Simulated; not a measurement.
Run this with the DFT code, driven from Python and show what comes out.

`run_bde.py`
```python
# -*- coding: utf-8 -*-
"""X-H bond energies and deprotonation of CH5FSeSi without relaxation."""

import dft as az


def single_point(molecule, charge=0, unpaired=0):
    calc = molecule.calculation().basis(gaussian="6-31G*").functional("r2scan0").accuracy("high")
    if charge:
        calc = calc.charge(charge)
    if unpaired:
        calc = calc.spin("collinear", total=unpaired)
    report = calc.run(threads=1).report
    if report["published_state_doubts"]:
        print("  doubts:", report["published_state_doubts"])
    return report["free_energy_ev"]

def without(molecule, index):
    rest = az.Crystal.molecule()
    for i, site in enumerate(molecule.cartesian_sites):
        if i != index:
            rest = rest.atom(site.symbol, site.position_ang)
    return rest


def main():
    molecule = (
        az.Crystal.molecule()
        .atom("C", [0.3731, 1.4714, 0.1023])
        .atom("Se", [1.0609, -0.0099, 1.0492])
        .atom("Si", [-0.3279, -1.4644, -0.0769])
        .atom("F", [0.0806, -3.0252, 0.4693])
        .atom("H", [0.5019, 1.3917, -1.0167])
        .atom("H", [-0.7648, 1.6112, 0.2868])
        .atom("H", [0.8508, 2.4454, 0.4436])
        .atom("H", [-1.6622, -1.1033, 0.1896])
        .atom("H", [-0.024, -1.3633, -1.4644])
    )

    whole = single_point(molecule, 0)
    hydrogen = single_point(az.Crystal.molecule().atom("H", (0, 0, 0)), 0, 1)
    print(f"E(molecule) = {whole:.5f} eV, E(H) = {hydrogen:.5f} eV")
    for index in [6, 8]:
        radical = single_point(without(molecule, index), 0, 1)
        print(f"H{index}: homolysis {23.060548 * (radical + hydrogen - whole):.1f} kcal/mol")
        anion = single_point(without(molecule, index), -1)
        print(f"H{index}: loss of a proton {23.060548 * (anion - whole):.1f} kcal/mol")


if __name__ == "__main__":
    main()
```

```console
$ python run_bde.py
E(molecule) = -77051.97176 eV, E(H) = -13.55743 eV
H6: homolysis 109.8 kcal/mol
H6: loss of a proton 400.8 kcal/mol
H8: homolysis 90.8 kcal/mol
H8: loss of a proton 385.6 kcal/mol
```

Caveats:
- These settings explore the input space; basis and method may be short of convergence.
- The geometry is a force-field or estimated start, not a minimum of this method, and the basis set is short of its limit. All parts are taken at fixed geometry, without zero-point energy.
- The spin-orbit lowering of heavy atoms is left out.
- Anions want diffuse functions, which this basis lacks.
- Run time: 2.2 min on 1 thread of Intel(R) Xeon(R) Platinum 8488C (Sapphire Rapids), with other jobs on the host, peak memory 0.73 GiB.

(A comment or docstring line of the script was reworded after the run, the code is as it ran; lines on the test bed's own set-up are left out of the output.)
